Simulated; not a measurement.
# YGe2: a trial structure relaxed, part 3 of 3

Where does YGe2 go from the start given, Cu2Sb type (P4/nmm, No. 129)?

DFT PBE, scalar-relativistic, plane waves, PAW.

## (5) Changing settings: dispersion d3bjatm

Input file input.yaml:

```yaml
crystal:
  lattice:
    - [4.0845704955, 0.0, 0.0]
    - [0.0, 4.0845704955, 0.0]
    - [0.0, 0.0, 7.8989258507]
  atoms:
    - { symbol: "Y", position: [0.0, 0.5, 0.6851317029] }
    - { symbol: "Y", position: [0.5, 0.0, 0.3148682971] }
    - { symbol: Ge, position: [0.0, 0.0, 0.0] }
    - { symbol: Ge, position: [0.5, 0.5, 0.0] }
    - { symbol: Ge, position: [0.0, 0.5, 0.3115805872] }
    - { symbol: Ge, position: [0.5, 0.0, 0.6884194128] }
basis:
  ecutwfc: 420
kpoints:
  mp_grid: { grid: [8, 8, 6] }
hamiltonian:
  xc: pbe
  dispersion: d3bjatm
scf:
  occupations: { method: gaussian, width: 0.1 }
output:
  forces: true
  eigenvalues: true
  stress: true
```

The run is started by

```bash
> dft run input.yaml --threads 1 --pin off --max-ram 2560MiB --backend cpu --events-out ev --progress --plain --runs-dir out
```

Log (excerpt; [...] marks lines left out):

```text
Warning: RAYON_NUM_THREADS=1 ignored (pool sized by the plan → 1); use --threads N
[...]
Pseudopotentials: kind: paw
Pseudopotential: Y, paw, valence charge 11, recommended cutoff 420 eV (normal), Y.paw
Pseudopotential: Ge, paw, valence charge 14, recommended cutoff 420 eV (normal), Ge.paw
Functional definition: PBE
[...]
Crystal: 6 atoms, lattice volume = 131.783 Å³
[...]
  atom   3  Ge     0.00000000     0.00000000     0.00000000
  atom   4  Ge     0.00000000     0.00000000    -0.00000000
  atom   5  Ge    -0.00000000     0.00000000    -0.00043979
  atom   6  Ge    -0.00000000     0.00000000     0.00043979
[...]
--- Stress (GPa, compression-positive) ---
       -2.407794       0.000000       0.000000
        0.000000      -2.407794       0.000000
        0.000000       0.000000      -2.329735
  P = ⅓ Tr σ = -2.3818 GPa (-23.818 kbar)
--- Band table (eV; the first three rows and the last of 60) ---
[...]
```

Run time: 20 s. Hardware: 1 thread of Arm Neoverse V2, shared host; peak memory 0.54 GiB.

| run | ending | energy change | pressure (GPa) | gap (eV) | force (eV/Å) | cycles | time |
| --- | --- | --- | --- | --- | --- | --- | --- |
| step 4 | converged | 0 | 0.0 | 0.00 | 0.00 | - | 5.6 min |
| variant | converged | -342.9 meV/atom (offset of the dispersion model) | -2.4 | 0.00 | 0.02 | 7 | 20 s |

Changing the dispersion term moves the energy by -342.9 meV/atom, and the pressure goes from 0.0 to -2.4 GPa. The dispersion term adds attraction between atoms and pulls the pressure down.

## (6) Relaxing again on a mesh for the new cell

Input file input.yaml:

```yaml
crystal:
  lattice:
    - [4.0845704955, 0.0, 0.0]
    - [0.0, 4.0845704955, 0.0]
    - [0.0, 0.0, 7.8989258507]
  atoms:
    - { symbol: "Y", position: [0.0, 0.5, 0.6851317029] }
    - { symbol: "Y", position: [0.5, 0.0, 0.3148682971] }
    - { symbol: Ge, position: [0.0, 0.0, 0.0] }
    - { symbol: Ge, position: [0.5, 0.5, 0.0] }
    - { symbol: Ge, position: [0.0, 0.5, 0.3115805872] }
    - { symbol: Ge, position: [0.5, 0.0, 0.6884194128] }
basis:
  ecutwfc: 420
kpoints:
  mp_grid: { grid: [10, 10, 6] }
hamiltonian:
  xc: pbe
scf:
  occupations: { method: gaussian, width: 0.1 }
output:
  forces: true
  stress: true
  eigenvalues: true
relax:
  adjacent_minimum: "off"
  f_tol: 0.01
  max_steps: 80
  cell: { stress_tol: 0.05 }
```

The run is started by

```bash
> dft run input.yaml --threads 1 --pin off --max-ram 2560MiB --backend cpu --events-out ev --progress --plain --runs-dir out
```

Log:

```text
Warning: RAYON_NUM_THREADS=1 ignored (pool sized by the plan → 1); use --threads N
Engine: dft, aarch64-unknown-linux-gnu
Pseudopotentials: kind: paw
Pseudopotential: Y, paw, valence charge 11, recommended cutoff 420 eV (normal), Y.paw
Pseudopotential: Ge, paw, valence charge 14, recommended cutoff 420 eV (normal), Ge.paw
Functional definition: PBE
  parameter kappa = 0.804
  parameter beta = 0.06672455060314922
  exchange = pbe_x(kappa = kappa, mu = beta*pi^2/3)
  correlation = pbe_c(beta = beta)
Crystal: 6 atoms, lattice volume = 131.783 Å³
Basis set: ecut = 420 eV, 2547 PW (Γ), exchange–correlation on 60×60×108 points (8 copies of the dense FFT grid, shifted against one another)
Bands: 47, of which v1, the nominal top of the filled ones, is band 39 counted from 1 (38 counted from 0)
Symmetry: 16 space group operations
Space group: P4/nmm (ITA 129), of the structure as read, at distance tolerance 5.1e-5 Å
k-points: 84 of 600
Non-local potential: Y, projectors of the file, l = 0: 3, l = 1: 2, l = 2: 2, l = 3: 1
Non-local potential: Ge, projectors of the file, l = 0: 2, l = 1: 2, l = 2: 3, l = 3: 1
PAW form: soft (Blöchl's): semilocal exchange-correlation on the pseudo side does not see the compensation charge
PAW one-centre angular grid: Y, 590 points (default); XC on 64 Gauss nodes
PAW one-centre angular grid: Ge, 590 points (default); XC on 64 Gauss nodes
Initial density: superposition of atomic densities (neutral atoms: chi_scale 0, normalization atom), corrected by the library's trained network
Initial wavefunctions: pseudopotential atomic-orbital guess
Functional: x = pbe(κ = 0.804, μ = 0.2195149727645171), c = pbe(β = 0.06672455060314922)
SCF iter   1: F=—  HF=-24879.899078 eV  |F-HF|=—  |Δ(HF+E_count)|=         —  Δρ=3.38e-3  dr2=1.03e-1  ethr=1.77e-3  ⟨swp⟩=6.0  Hψ=15126  notcnv=0  defer=3
preconditioner: auto → Kerker (q_TF=auto, 2.500 Å⁻¹)  [metal: Δε(μ)=0.014 eV  Ē_g=20.364 eV  σ=0.100 eV  W_gap=0.08  n_scr=38 (ndim 8)  ℏωp=27.8 eV  f_vac=0.000  D(μ)=3.76/eV (n_scr^D=28)]
SCF iter   2: F=—  HF=-24879.890035 eV  |F-HF|=—  |Δ(HF+E_count)|=   9.04e-3  Δρ=1.99e-3  dr2=3.93e-2  ethr=1.32e-4  ⟨swp⟩=1.0  Hψ=4620  notcnv=0  defer=6
SCF iter   3: F=—  HF=-24879.885361 eV  |F-HF|=—  |Δ(HF+E_count)|=   4.67e-3  Δρ=6.25e-4  dr2=1.40e-3  ethr=5.04e-5  ⟨swp⟩=2.0  Hψ=4254  notcnv=0  defer=6
SCF iter   4: F=—  HF=-24879.884956 eV  |F-HF|=—  |Δ(HF+E_count)|=   4.05e-4  Δρ=2.88e-4  dr2=2.94e-4  ethr=1.80e-6  ⟨swp⟩=2.0  Hψ=6800  notcnv=0  defer=6
SCF iter   5: F=—  HF=-24879.884900 eV  |F-HF|=—  |Δ(HF+E_count)|=   5.59e-5  Δρ=7.57e-5  dr2=1.03e-5  ethr=3.76e-7  ⟨swp⟩=2.0  Hψ=4617  notcnv=0  defer=6
SCF iter   6: F=—  HF=-24879.884943 eV  |F-HF|=—  |Δ(HF+E_count)|=   4.31e-5  Δρ=2.23e-5  dr2=1.91e-6  ethr=1.32e-8  ⟨swp⟩=2.0  Hψ=6894  notcnv=0  defer=8
SCF iter   7: F=—  HF=-24879.884943 eV  |F-HF|=—  |Δ(HF+E_count)|=   8.48e-8  Δρ=7.93e-6  dr2=7.76e-8  ethr=1.28e-10  ⟨swp⟩=7.9  Hψ=17483  notcnv=0
SCF iter   8: F=-24879.884943 eV  HF=-24879.884943 eV  |F-HF|=5.46e-8  |Δ(HF+E_count)|=   2.75e-8  Δρ=4.91e-6  dr2=2.55e-8  ethr=9.95e-11  ⟨swp⟩=4.1  Hψ=11639  notcnv=0
SCF 1 converged in 8 iterations: F = -24879.884943 eV  dr2 = 2.55e-8
relax step   1: F+E_penalty+E_count = -24879.88494311 eV  Δ(F+E_penalty+E_count) = +0.000e0 eV  max|allowed force component| = 6.939e-2 eV/Å  Δτ_max = 0.0000 Å  P = +0.062 GPa  Ω = 131.783 Å³  (8 SCF iters, dr2 threshold 1.00e-7 eV, accepted)
Crystal: 6 atoms, lattice volume = 131.932 Å³
Basis set: ecut = 420 eV, 2563 PW (Γ), exchange–correlation on 60×60×108 points (8 copies of the dense FFT grid, shifted against one another)
Initial density: handed on by an earlier stage of this run
Initial wavefunctions: those handed on with the density
iter 1 solved again at ethr=6.31e-6 eV; its pass at ethr=3.10e-3 eV (dr2=4.92e-3 eV) is discarded
SCF iter   1: F=—  HF=-24879.886362 eV  |F-HF|=—  |Δ(HF+E_count)|=         —  Δρ=1.16e-3  dr2=5.19e-3  ethr=6.31e-6  ⟨swp⟩=2.4  Hψ=17435  notcnv=0
preconditioner: auto → Kerker (q_TF=auto, 2.499 Å⁻¹)  [metal: Δε(μ)=0.043 eV  Ē_g=20.392 eV  σ=0.100 eV  W_gap=0.24  n_scr=38 (ndim 8)  ℏωp=27.8 eV  f_vac=0.000  D(μ)=3.88/eV (n_scr^D=28)]
SCF iter   2: F=—  HF=-24879.885960 eV  |F-HF|=—  |Δ(HF+E_count)|=   4.02e-4  Δρ=6.88e-4  dr2=2.17e-3  ethr=6.31e-6  ⟨swp⟩=1.0  Hψ=3952  notcnv=0
SCF iter   3: F=—  HF=-24879.885671 eV  |F-HF|=—  |Δ(HF+E_count)|=   2.89e-4  Δρ=1.66e-4  dr2=8.72e-5  ethr=2.78e-6  ⟨swp⟩=2.0  Hψ=4321  notcnv=0
SCF iter   4: F=—  HF=-24879.885663 eV  |F-HF|=—  |Δ(HF+E_count)|=   7.87e-6  Δρ=8.77e-5  dr2=2.20e-5  ethr=1.12e-7  ⟨swp⟩=2.1  Hψ=6957  notcnv=0
SCF iter   5: F=—  HF=-24879.885660 eV  |F-HF|=—  |Δ(HF+E_count)|=   3.37e-6  Δρ=2.41e-5  dr2=1.06e-6  ethr=2.82e-8  ⟨swp⟩=2.4  Hψ=5759  notcnv=0
SCF iter   6: F=-24879.885659 eV  HF=-24879.885660 eV  |F-HF|=1.43e-7  |Δ(HF+E_count)|=   2.85e-8  Δρ=9.03e-6  dr2=1.46e-7  ethr=3.98e-10  ⟨swp⟩=5.7  Hψ=14889  notcnv=0
SCF 2 converged in 6 iterations: F = -24879.885659 eV  dr2 = 1.46e-7
relax step   2: F+E_penalty+E_count = -24879.88565948 eV  Δ(F+E_penalty+E_count) = -7.164e-4 eV  max|allowed force component| = 7.684e-2 eV/Å  Δτ_max = 0.0286 Å  P = -0.100 GPa  Ω = 131.932 Å³  energy of the carried Pulay correction = -1.798e-5 eV  (6 SCF iters, dr2 threshold 3.10e-7 eV, accepted)
Crystal: 6 atoms, lattice volume = 131.763 Å³
Basis set: ecut = 420 eV, 2555 PW (Γ), exchange–correlation on 60×60×108 points (8 copies of the dense FFT grid, shifted against one another)
iter 1 solved again at ethr=9.59e-6 eV; its pass at ethr=3.10e-3 eV (dr2=7.48e-3 eV) is discarded
SCF iter   1: F=—  HF=-24879.888187 eV  |F-HF|=—  |Δ(HF+E_count)|=         —  Δρ=8.21e-4  dr2=7.55e-3  ethr=9.59e-6  ⟨swp⟩=1.3  Hψ=13891  notcnv=0
preconditioner: auto → Kerker (q_TF=auto, 2.500 Å⁻¹)  [metal: Δε(μ)=0.050 eV  Ē_g=20.382 eV  σ=0.100 eV  W_gap=0.27  n_scr=38 (ndim 8)  ℏωp=27.8 eV  f_vac=0.000  D(μ)=3.75/eV (n_scr^D=28)]
SCF iter   2: F=—  HF=-24879.887641 eV  |F-HF|=—  |Δ(HF+E_count)|=   5.46e-4  Δρ=5.10e-4  dr2=3.30e-3  ethr=9.59e-6  ⟨swp⟩=1.0  Hψ=3950  notcnv=0
SCF iter   3: F=—  HF=-24879.887196 eV  |F-HF|=—  |Δ(HF+E_count)|=   4.44e-4  Δρ=1.52e-4  dr2=5.86e-5  ethr=4.23e-6  ⟨swp⟩=2.0  Hψ=4415  notcnv=0
SCF iter   4: F=—  HF=-24879.887205 eV  |F-HF|=—  |Δ(HF+E_count)|=   8.83e-6  Δρ=7.99e-5  dr2=1.55e-5  ethr=7.51e-8  ⟨swp⟩=2.1  Hψ=6957  notcnv=0
SCF iter   5: F=—  HF=-24879.887202 eV  |F-HF|=—  |Δ(HF+E_count)|=   3.49e-6  Δρ=1.93e-5  dr2=1.58e-6  ethr=1.98e-8  ⟨swp⟩=2.3  Hψ=5618  notcnv=0
SCF iter   6: F=-24879.887202 eV  HF=-24879.887202 eV  |F-HF|=5.16e-9  |Δ(HF+E_count)|=   1.64e-7  Δρ=6.42e-6  dr2=5.95e-8  ethr=4.73e-10  ⟨swp⟩=5.8  Hψ=14808  notcnv=0
SCF 3 converged in 6 iterations: F = -24879.887202 eV  dr2 = 5.95e-8
relax step   3: F+E_penalty+E_count = -24879.88720166 eV  Δ(F+E_penalty+E_count) = -1.542e-3 eV  max|allowed force component| = 5.103e-3 eV/Å  Δτ_max = 0.0093 Å  P = +0.014 GPa  Ω = 131.763 Å³  energy of the carried Pulay correction = +2.479e-6 eV  (6 SCF iters, dr2 threshold 3.69e-7 eV, accepted)
Initial wavefunctions: pseudopotential atomic-orbital guess (no wavefunctions were taken with the density)
iter 1 solved again at ethr=2.06e-8 eV; its pass at ethr=3.10e-3 eV (dr2=1.61e-5 eV) is discarded
SCF iter   1: F=—  HF=-24879.887110 eV  |F-HF|=—  |Δ(HF+E_count)|=         —  Δρ=9.65e-5  dr2=3.10e-7  ethr=2.06e-8  ⟨swp⟩=3.3  Hψ=26008  notcnv=0
preconditioner: auto → Kerker (q_TF=auto, 2.500 Å⁻¹)  [metal: Δε(μ)=0.019 eV  Ē_g=20.386 eV  σ=0.100 eV  W_gap=0.10  n_scr=38 (ndim 8)  ℏωp=27.8 eV  f_vac=0.000  D(μ)=3.79/eV (n_scr^D=28)]
SCF iter   2: F=—  HF=-24879.887183 eV  |F-HF|=—  |Δ(HF+E_count)|=   7.34e-5  Δρ=4.90e-5  dr2=9.73e-8  ethr=3.97e-10  ⟨swp⟩=2.4  Hψ=6250  notcnv=0
SCF iter   3: F=—  HF=-24879.887201 eV  |F-HF|=—  |Δ(HF+E_count)|=   1.73e-5  Δρ=2.75e-6  dr2=8.35e-9  ethr=1.25e-10  ⟨swp⟩=1.4  Hψ=5202  notcnv=0
SCF iter   4: F=—  HF=-24879.887201 eV  |F-HF|=—  |Δ(HF+E_count)|=   4.77e-9  Δρ=1.91e-6  dr2=4.06e-9  ethr=1.07e-11  ⟨swp⟩=2.0  Hψ=6494  notcnv=0
SCF iter   5: F=—  HF=-24879.887201 eV  |F-HF|=—  |Δ(HF+E_count)|=   1.70e-8  Δρ=4.16e-7  dr2=3.79e-10  ethr=5.20e-12  ⟨swp⟩=2.0  Hψ=4324  notcnv=0
SCF iter   6: F=-24879.887201 eV  HF=-24879.887201 eV  |F-HF|=4.37e-11  |Δ(HF+E_count)|=  3.93e-10  Δρ=1.41e-7  dr2=4.97e-11  ethr=1.00e-12  ⟨swp⟩=3.1  Hψ=12485  notcnv=0
SCF 4 converged in 6 iterations: F = -24879.887201 eV  dr2 = 4.97e-11
relax step   4: F+E_penalty+E_count = -24879.88720072 eV  Δ(F+E_penalty+E_count) = +9.378e-7 eV  max|allowed force component| = 5.069e-3 eV/Å  Δτ_max = 0.0000 Å  P = +0.014 GPa  Ω = 131.763 Å³  stress off target by 3.04e-2 GPa  SCF on the basis re-selected at this cell (its energy is not comparable with the rows above)  (6 SCF iters)
basis re-selected at this cell: Δ(F+E_penalty+E_count) = +9.378e-7 eV, ΔP = +0.000 GPa vs the last step (what re-selecting the basis moved, of the pressure what is left beyond the Pulay correction that the steps carried, after the strain that the cell walked since its last selection, with what the two solves' SCF thresholds leave and, on support functions, any second-order correction that the steps lacked; it is no measure of the basis error at this ecutwfc). This SCF's stress stands 3.04e-2 GPa from its target on what of the cell is left free (relax.cell.stress_tol is 5.00e-2 GPa) and its largest allowed force component is 5.07e-3 eV/Å (relax.f_tol is 1.00e-2 eV/Å): within both
SCF converged after 6 iterations
Free energy (F): -24879.887201 eV
Harris-Foulkes:  -24879.887201 eV  (|F-HF|=4.37e-11)
Internal energy: -24879.868259 eV  (E = F + TS)
E sigma→0 (E₀):  -24879.877730 eV
Entropy (-TS):   -0.018942 eV (-3.157 meV/atom)
Fermi energy:    10.690343 eV
--- Per-component energies (eV) ---
  E_band       = -656.095990
  E_kinetic    = 1056.268480
  E_local      = -10356.632119  (includes V_loc(G=0)·N_el)
  E_nonlocal   = 1764.825081
  E_hartree    = 4440.506032
  E_xc         = -651.239125
  E_vxc        = -659.467726  (∫ρ·V_xc dr)
  E_paw        = -13721.353027  (= ΣΔE_a)
  E_vpaw       = -1342.103227  (= ΣTr[D̂ρ^β])
  E_aug_tail   = 0.001174  (compensation charges beyond the density's cutoff)
  E_ewald      = -7412.244756
  E_smearing   = -0.018942  (= −TS)
  E_closure    = -0.000000  (closes the sum)
  Σ components = -24879.887201   (vs F -24879.887201, Δ=0.00e0)
--- Forces (eV/Å), atoms counted from 1 ---
  atom   1  Y      0.00000000     0.00000000     0.00025621
  atom   2  Y      0.00000000     0.00000000    -0.00025621
  atom   3  Ge     0.00000000     0.00000000    -0.00000000
  atom   4  Ge     0.00000000     0.00000000     0.00000000
  atom   5  Ge     0.00000000     0.00000000     0.00506877
  atom   6  Ge     0.00000000     0.00000000    -0.00506877
  max |Σ_I F_I| component: 1.99e-17 eV/Å
--- Stress (GPa, compression-positive) ---
        0.030401       0.000000       0.000000
        0.000000       0.030401       0.000000
        0.000000       0.000000      -0.017310
  P = ⅓ Tr σ = 0.0145 GPa (0.145 kbar)
--- Band table (eV; the first three rows and the last of 84) ---
  k-point 0: bands = ["-31.3989", "-31.3906", "-13.8833", "-13.8356", "-13.8057", "-13.7976", "-13.7976", "-13.7574", "-13.7574", "-13.7495", "-13.7387", "-13.7018", "-13.1907", "-13.1872", "-13.1537", "-13.1537", "-13.1502", "-13.1502", "-13.1363", "-13.1353", "-13.1126", "-13.1120", "-11.5399", "-11.4491", "-11.4217", "-11.4217", "-11.3867", "-11.3867", "-0.5679", "2.1574", "2.8197", "6.0526", "7.9509", "8.4951", "8.4951", "9.6767", "10.3395", "11.2303", "11.4322", "11.4322", "11.5979", "11.5979", "12.8346", "13.2732", "13.7949", "14.2753", "14.2753"]
  k-point 1: bands = ["-31.3988", "-31.3906", "-13.8833", "-13.8357", "-13.8056", "-13.7976", "-13.7976", "-13.7574", "-13.7574", "-13.7495", "-13.7387", "-13.7018", "-13.1906", "-13.1873", "-13.1536", "-13.1536", "-13.1504", "-13.1504", "-13.1364", "-13.1353", "-13.1127", "-13.1119", "-11.5375", "-11.4516", "-11.4211", "-11.4211", "-11.3873", "-11.3873", "-0.5390", "1.9581", "3.0046", "6.0560", "7.8517", "8.4850", "8.4850", "9.8774", "10.1760", "11.3232", "11.3232", "11.4988", "11.8208", "11.8208", "12.8599", "13.2834", "13.7808", "13.9724", "13.9724"]
  k-point 2: bands = ["-31.3988", "-31.3907", "-13.8833", "-13.8358", "-13.8056", "-13.7976", "-13.7976", "-13.7574", "-13.7574", "-13.7495", "-13.7387", "-13.7018", "-13.1904", "-13.1876", "-13.1533", "-13.1533", "-13.1508", "-13.1508", "-13.1364", "-13.1353", "-13.1129", "-13.1117", "-11.5321", "-11.4569", "-11.4200", "-11.4200", "-11.3884", "-11.3884", "-0.4764", "1.6796", "3.2509", "6.0628", "7.6748", "8.4653", "8.4653", "9.9623", "10.3687", "11.2353", "11.2353", "11.9716", "12.2355", "12.2355", "12.5543", "13.3056", "13.4161", "13.4161", "13.7508"]
  k-point 83: bands = ["-31.3859", "-31.3859", "-13.8345", "-13.8345", "-13.8045", "-13.8045", "-13.7854", "-13.7854", "-13.7530", "-13.7530", "-13.7333", "-13.7333", "-13.1878", "-13.1878", "-13.1558", "-13.1558", "-13.1519", "-13.1519", "-13.1338", "-13.1338", "-13.1042", "-13.1042", "-11.5219", "-11.5219", "-11.4728", "-11.4728", "-11.4669", "-11.4669", "2.7522", "2.7522", "2.8746", "2.8746", "6.3754", "6.3754", "8.1250", "8.1250", "9.8360", "9.8360", "10.9176", "10.9176", "11.5978", "11.5978", "14.4678", "14.4678", "14.8937", "14.8937", "14.9161"]
--- Relaxed structure (3 steps of the walk, 3 accepted, 1 SCFs on fresh bases) ---
  F+E_penalty+E_count = -24879.88720072 eV   max|allowed force component| = 5.069e-3 eV/Å   (the final SCF, on the basis selected at the relaxed cell)
  cell:  # Å, volume = 131.7629 Å³
    - [4.092253774893329, 0.0, 0.0]
    - [0.0, 4.092253774893329, 0.0]
    - [0.0, 0.0, 7.86806888980988]
  atoms:
    - { symbol: Y, position: [-1.3199920926108441e-36, 0.5, 0.6847303389278234] }
    - { symbol: Y, position: [0.5, 4.2976486736167025e-37, 0.31526966107217663] }
    - { symbol: Ge, position: [3.468816429419195e-36, -6.753447915683389e-37, -7.320503693647059e-20] }
    - { symbol: Ge, position: [0.5, 0.5, -7.32050369364704e-20] }
    - { symbol: Ge, position: [-2.0567318652308504e-36, 0.5, 0.3090803193087606] }
    - { symbol: Ge, position: [0.5, 4.2976486736167025e-37, 0.6909196806912394] }
```

Wall time 2.1 min (1 thread of Arm Neoverse V2, shared host); peak memory 0.64 GiB.

The steps of the relaxation:

| step | E - E(step 1) (eV/cell) | largest force component (eV/Å) | pressure (GPa) | volume (Å³) |
| --- | --- | --- | --- | --- |
| 1 | 0.0000 | 0.0694 | 0.06 | 131.78 |
| 2 | -0.0007 | 0.0768 | -0.10 | 131.93 |
| 3 | -0.0023 | 0.0051 | 0.01 | 131.76 |
| 4 | -0.0023 | 0.0051 | 0.01 | 131.76 |

Step 1 is the start. Step 4 repeats the geometry before it on a plane-wave basis chosen anew for that cell, so its energy need not be comparable with the rows above.

|  | before | after | change |
| --- | --- | --- | --- |
| a (Å) | 4.085 | 4.092 | +0.2 % |
| b (Å) | 4.085 | 4.092 | +0.2 % |
| c (Å) | 7.899 | 7.868 | -0.4 % |
| volume (Å³/atom) | 21.96 | 21.96 | 0.0 % |
| shortest distance (Å) | 2.888 | 2.894 | +0.2 % |
| space group (0.01 Å) | P4/nmm | P4/nmm | same |

The run keeps the 16 symmetry operations of the start, so it could not have lowered the symmetry.

## (7) The same system, input altered

Edit input.yaml of step 6 so:

```diff
@@ -20,6 +20,7 @@
   occupations: { method: gaussian, width: 0.1 }
+  max_iter: 80
 output:
   forces: true
+  eigenvalue: true
   stress: true
-  eigenvalues: true
 relax:
```

The run is started by

```bash
> dft run input.yaml --threads 1 --pin off --max-ram 2560MiB --backend cpu --events-out ev --progress --plain --runs-dir out
```

Log:

```text
Error: YAML parse error: error: line 24 column 3: unknown field `eigenvalue`, expected one of write_density, write_potential, write_potential_components, volumetric_format, write_bands, fatbands, populations, hubbard, elf, band_densities, bader, dos, optics, efg, charged_corrections, wannier, polarization, topological_invariants, transmission, current_voltage, crpa, pair_interaction, rpa_energy, embedding, core_levels, xc_energy_on_converged_density, boltztrap, local_orbitals, orbitals, eigenstates, states_by_energy, atomic_orbital_hamiltonian, active_space, given_orbital_levels, support_matrices, forces, stress, cutoff_correction, eigenvalues, band_residual_tolerance, publish_guard_bands
  --> <input>:24:3
   |
22 | output:
23 |   forces: true
24 |   eigenvalue: true
   |   ^ unknown field `eigenvalue`, expected one of write_density, write_potential, write_potential_components, volumetric_format, write_bands, fatbands, populations, hubbard, elf, band_densities, bader, dos, optics, efg, charged_corrections, wannier, polarization, topological_invariants, transmission, current_voltage, crpa, pair_interaction, rpa_energy, embedding, core_levels, xc_energy_on_converged_density, boltztrap, local_orbitals, orbitals, eigenstates, states_by_energy, atomic_orbital_hamiltonian, active_space, given_orbital_levels, support_matrices, forces, stress, cutoff_correction, eigenvalues, band_residual_tolerance, publish_guard_bands
25 |   stress: true
26 | relax:
   |
```

Wall time 0.02 s (1 thread of Arm Neoverse V2, shared host); peak memory 0.022 GiB.

## (8) What went wrong

Nothing was computed: the input was turned down at the start. Its message: «line 24 column 3: unknown field `eigenvalue`, expected one of write_density, write_potential, write_potential_components, volumetric_format, ...»

In the input, output.eigenvalue is true. One keyword is written wrongly, so the input can't be read.

Remedy: spell the key as the program lists it.

## (9) Results

This closing draws on all 3 parts. Changes of volume or cell count from the first structure of part 1.

Formation energies count from the elements, computed with the same settings in runs not shown here.

| quantity | value |
| --- | --- |
| cell | a = 4.092 Å, b = 4.092 Å, c = 7.868 Å, α = 90.00°, β = 90.00°, γ = 90.00° |
| space group | P4/nmm (No. 129) |
| volume | 21.96 Å³/atom |
| gap on the mesh | none (metal) |
| formation energy from the elements | -0.436 eV/atom |

What this shows: The space group stayed P4/nmm, and from the first guess the volume went from 21.32 to 21.96 Å³/atom. With -0.44 eV/atom it lies under the elements, which doesn't yet make it stable against other compounds of them.
